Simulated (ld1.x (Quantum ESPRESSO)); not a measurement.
**An ultrasoft potential for chlorine, from input to tests**

Aim: build the potential from the settings below, then test how well it stands in for the atom: other configurations, scattering, ghost states and the plane-wave cutoff that it needs.

Method: ld1.x (Quantum ESPRESSO) 7.5, PBE, scalar-relativistic.

**1. Starting point**

Typed settings, in words:

```
element                 : chlorine (Cl, Z = 17)
type                    : ultrasoft
frozen core             : [He]
valence charge          : 15
reference configuration : 2s2 2p6 3s1.75 3p5.25
partial waves           : 2s (bound): rcut 0.75, rcutus 0.80 bohr; 3s (bound): rcut 0.75, rcutus 0.80 bohr; 2p (bound): rcut 0.60, rcutus 0.65 bohr; 3p (bound): rcut 0.60, rcutus 0.65 bohr; 3d channel at 0.15 Ry: rcut 0.55, rcutus 0.65 bohr
local potential         : all-electron potential smoothed inside 0.55 bohr (lloc = -1)
core correction         : Bessel-smoothed model core, default radius (core density twice the valence density)
augmentation charge     : PSQ, inside the norm-conserving radii
```

**2. Generation**

Input file Cl.in:

```
 &input
   title='Cl', zed=17., rel=1, dft='PBE', iswitch=3,
   config='[Ne] 3s1.75 3p5.25 3d-2',
   nld=3, rlderiv=0.90, eminld=-21.0, emaxld=5.0, deld=0.1
 /
 &inputp
   pseudotype=3, tm=.true., lloc=-1, rcloc=0.55,
   nlcc=.true., new_core_ps=.true.,
   which_augfun='PSQ', rmatch_augfun_nc=.true.,
   file_pseudopw='Cl.UPF', file_wfcaegen='ae.wfc', file_wfcncgen='nc.wfc', file_beta='beta', file_chi='chi', file_wfcusgen='us.wfc'
 /
5
2S  1  0   2.00   0.00  0.75  0.80  0.0
3S  2  0   1.75   0.00  0.75  0.80  0.0
2P  2  1   6.00   0.00  0.60  0.65  0.0
3P  3  1   5.25   0.00  0.60  0.65  0.0
3D  3  2  -2.00   0.15  0.55  0.65  0.0
 &test
   configts(1)='2s2 2p6 3s1.75 3p5.25'
 /
```

Command:

```
$ ld1.x < Cl.in > Cl.out
```

What the program wrote to Cl.out (without the banner and most projector matrices):

```text
     Program LD1 v.7.5

     !!!!!!!!!!!!!!!!!!! WARNING !!!!!!!!!!!!!!!!!!!!!!!
     Message from routine ld1_readin:
     US requires at least two energies per channel 3D
     !!!!!!!!!!!!!!!!!!!!!!!!!!!!!!!!!!!!!!!!!!!!!!!!!!!
     --------------------------- All-electron run ----------------------------

     Cl
     scalar relativistic calculation

     atomic number is 17.00
     dft =PBE   lsd =0 sic =0 latt =0  beta=0.20 tr2=1.0E-14
     Exchange-correlation= PBE
                           (   1   4   3   4   0   0   0)
     mesh =1157 r(mesh) = 101.16842 a.u. xmin = -7.00 dx = 0.01250
     1 Ry =  13.60569312 eV, c = 137.03599908

     n l     nl                  e(Ry)          e(Ha)          e(eV)
     1 0     1S 1( 2.00)      -202.2433      -101.1216     -2751.6600
     2 0     2S 1( 2.00)       -18.5985        -9.2992      -253.0450
     2 1     2P 1( 6.00)       -14.1098        -7.0549      -191.9733
     3 0     3S 1( 1.75)        -1.5332        -0.7666       -20.8600
     3 1     3P 1( 5.25)        -0.6420        -0.3210        -8.7343

     final scf error:  7.9E-15 reached in  29 iterations

     Etot =    -922.645671 Ry,    -461.322835 Ha,  -12553.233861 eV

     Ekin =     926.791453 Ry,     463.395726 Ha,   12609.640096 eV
     Encl =   -2199.992539 Ry,   -1099.996269 Ha,  -29932.423352 eV
     Eh   =     406.673774 Ry,     203.336887 Ha,    5533.078570 eV
     Exc  =     -56.118359 Ry,     -28.059180 Ha,    -763.529175 eV

     normalization and overlap integrals

     s(1S/1S) =  1.000000  <r> =   0.0910  <r2> =    0.0111  r(max) =   0.0596
     s(2S/2S) =  1.000000  <r> =   0.4442  <r2> =    0.2344  r(max) =   0.3603
     s(2P/2P) =  1.000000  <r> =   0.4069  <r2> =    0.2063  r(max) =   0.3025
     s(3S/3S) =  1.000000  <r> =   1.5331  <r2> =    2.7359  r(max) =   1.2735
     s(3P/3P) =  1.000000  <r> =   1.8370  <r2> =    4.0705  r(max) =   1.4252

     ------------------------ End of All-electron run ------------------------

     --------------------- Generating US pseudopotential ---------------------

      Generating local potential from pseudized AE potential:
      Matching radius rcloc =   0.5500

      Local pseudo, rcloc= 0.544 Estimated cut-off energy=    80.02 Ry

      Computing core charge for nlcc:

       r > 0.12 : true rho core
      Core charge pseudized with two Bessel functions
      Integrated core pseudo-charge :   1.68
      Wfc-us  2S rcutus= 0.792  Estimated cut-off energy=    85.57 Ry
      Wfc-us  3S rcutus= 0.792  Estimated cut-off energy=   180.06 Ry
      Wfc-us  2P rcutus= 0.648  Estimated cut-off energy=   194.47 Ry
      Wfc-us  3P rcutus= 0.648  Estimated cut-off energy=   366.02 Ry
      Wfc-us  3D rcutus= 0.648  Estimated cut-off energy=   249.18 Ry

     Q pseudized with Bessel functions
     Expected ecutrho=    1319.6871 due to l1=  2   l2=  2

     ------------------- End of pseudopotential generation -------------------

     [... the all-electron block is printed once more ...]


     Computing logarithmic derivative in   0.90308
     Computing logarithmic derivative in   0.90308
     Computing the partial wave expansion
     R is outside the sphere for l=    0 j= 0.00
     R is outside the sphere for l=    0 j= 0.00
     R is outside the sphere for l=    1 j= 0.00
     R is outside the sphere for l=    1 j= 0.00
     R is outside the sphere for l=    2 j= 0.00

     ---------------------- Testing the pseudopotential ----------------------

     Cl
     scalar relativistic calculation

     atomic number is 17.00   valence charge is 15.00
     dft =PBE   lsd =0 sic =0 latt =0  beta=0.20 tr2=1.0E-14
     mesh =1157 r(mesh) = 101.16842 xmin = -7.00 dx = 0.01250

     n l     nl             e AE (Ry)        e PS (Ry)    De AE-PS (Ry)
     1 0     2S   1( 2.00)      -18.59846      -18.59728       -0.00118
     2 1     2P   1( 6.00)      -14.10978      -14.10858       -0.00120
     2 0     3S   1( 1.75)       -1.53318       -1.53302       -0.00016
     3 1     3P   1( 5.25)       -0.64196       -0.64180       -0.00016

     eps = 3.6E-16  iter =  8

     Etot =    -922.645671 Ry,    -461.322835 Ha,  -12553.233861 eV
     Etotps =  -380.067439 Ry,    -190.033720 Ha,   -5171.080947 eV

     Ekin =     165.817953 Ry,      82.908976 Ha,    2256.068178 eV
     Encl =    -780.616975 Ry,    -390.308487 Ha,  -10620.835008 eV
     Ehrt =     247.081771 Ry,     123.540885 Ha,    3361.718748 eV
     Ecxc =     -50.083318 Ry,     -25.041659 Ha,    -681.418259 eV
     (Ecc =     -14.259456 Ry,      -7.129728 Ha,    -194.009784 eV)
     Epseu=      37.733131 Ry,      18.866565 Ha,     513.385394 eV

     ---------------------- End of pseudopotential test ----------------------
```

Wall time 2.1 s (1 thread, shared host). (Generation and the later configuration tests together.)

All-electron and pseudo partial waves u(r) = r·R(r), from the program's wave files:

| r (bohr) | 2s AE | 2s PS | 2p AE | 2p PS |
| --- | --- | --- | --- | --- |
| 0.040 | -0.7299 | 0.2560 | 0.1805 | 0.0335 |
| 0.080 | -0.5404 | 0.5034 | 0.5216 | 0.1300 |
| 0.120 | -0.0510 | 0.7339 | 0.8614 | 0.2787 |
| 0.160 | 0.4654 | 0.9402 | 1.1375 | 0.4628 |
| 0.200 | 0.8993 | 1.1164 | 1.3337 | 0.6625 |
| 0.240 | 1.2182 | 1.2578 | 1.4532 | 0.8567 |
| 0.280 | 1.4244 | 1.3619 | 1.5073 | 1.0268 |
| 0.320 | 1.5341 | 1.4276 | 1.5098 | 1.1580 |
| 0.360 | 1.5679 | 1.4560 | 1.4738 | 1.2416 |
| 0.400 | 1.5452 | 1.4496 | 1.4106 | 1.2750 |
| 0.440 | 1.4831 | 1.4124 | 1.3295 | 1.2621 |
| 0.480 | 1.3951 | 1.3496 | 1.2378 | 1.2113 |
| 0.520 | 1.2918 | 1.2669 | 1.1409 | 1.1340 |
| 0.560 | 1.1812 | 1.1705 | 1.0429 | 1.0425 |
| 0.600 | 1.0691 | 1.0664 | 0.9467 | 0.9469 |
| 0.640 | 0.9594 | 0.9600 | 0.8543 | 0.8543 |
| 0.680 | 0.8548 | 0.8559 | 0.7671 | 0.7671 |
| 0.720 | 0.7571 | 0.7576 | 0.6859 | 0.6859 |
| 0.760 | 0.6670 | 0.6671 | 0.6109 | 0.6109 |
| 0.800 | 0.5851 | 0.5851 | 0.5424 | 0.5424 |
| 0.840 | 0.5114 | 0.5114 | 0.4803 | 0.4803 |
| 0.880 | 0.4455 | 0.4455 | 0.4243 | 0.4243 |
| 0.920 | 0.3871 | 0.3871 | 0.3741 | 0.3741 |
| 0.960 | 0.3356 | 0.3356 | 0.3293 | 0.3293 |
| 1.000 | 0.2902 | 0.2902 | 0.2894 | 0.2894 |
| 1.040 | 0.2505 | 0.2505 | 0.2539 | 0.2539 |

(Continued in part 2 of 2.)
